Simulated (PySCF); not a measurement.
# C4LaN4 (La(CN)4-): the cost of one run

Program: PySCF 2.14.0. Level of theory: PBE0, La lcecp-1-SVP with ECP46, C def2-SVP, N def2-SVP; scalar-relativistic core potentials, no spin–orbit coupling. These are calculated values, not measurements.

1 further run of the same task is left out (for a known fault of the program). Runs told in other sessions of the task aren't counted.

### 1 Where the work starts

9 atoms, charge -1, spin multiplicity 1.

Bond lengths: La1–C2 2.546 Å, La1–C4 2.546 Å, La1–C6 2.546 Å, La1–C8 2.546 Å, C2–N3 1.170 Å, C4–N5 1.170 Å, C6–N7 1.170 Å, C8–N9 1.170 Å. Angles: C2–La1–C4 109.5°, C2–La1–C6 109.5°, C2–La1–C8 109.5°, C4–La1–C6 109.5°, C4–La1–C8 109.5°, C6–La1–C8 109.5°, La1–C2–N3 180.0°, La1–C4–N5 180.0°, La1–C6–N7 180.0°, La1–C8–N9 180.0°.

Coordinates:

```xyz
9
charge -1, multiplicity 1
La    0.0000    0.0000    0.0000
C     1.4699    1.4699    1.4699
N     2.1454    2.1454    2.1454
C    -1.4699   -1.4699    1.4699
N    -2.1454   -2.1454    2.1454
C     1.4699   -1.4699   -1.4699
N     2.1454   -2.1454   -2.1454
C    -1.4699    1.4699   -1.4699
N    -2.1454    2.1454   -2.1454
```

Formal oxidation states: La +3. The 4f shell is empty and lies in the core potential.

### 2 SCF at the start, singlet

Contents of run.py (the lines that set the calculation):

```python
mol = gto.M(atom='''
La     0.00000     0.00000     0.00000
C      1.46990     1.46990     1.46990
N      2.14540     2.14540     2.14540
C     -1.46990    -1.46990     1.46990
N     -2.14540    -2.14540     2.14540
C      1.46990    -1.46990    -1.46990
N      2.14540    -2.14540    -2.14540
C     -1.46990     1.46990    -1.46990
N     -2.14540     2.14540    -2.14540''',
    basis={'La': 'lcecp-1-SVP', 'C': 'def2-SVP', 'N': 'def2-SVP'},
    ecp={'La': 'lcecp-1-SVP'},
    charge=-1, spin=0)
mf = dft.RKS(mol, xc='PBE0')
mf.grids.atom_grid = (50, 194)  # f atoms: unpruned, at least (60, 302)
mf = mf.density_fit()  # fitting sets: La AutoAux, C def2-universal-JKFIT, N def2-universal-JKFIT
mf.conv_tol = 1e-08; mf.max_cycle = 55
mf.kernel(dm0)  # dm0: free metal ions and neutral atoms
```

On the command line:

```console
$ OMP_NUM_THREADS=4 python run.py
```

**Question.** How long does this run take on 4 threads of Intel Xeon at 2.50GHz (Skylake/Cascade Lake), shared host, and how much memory does it need?

About 8.5 s, with a peak of 0.73 GiB.
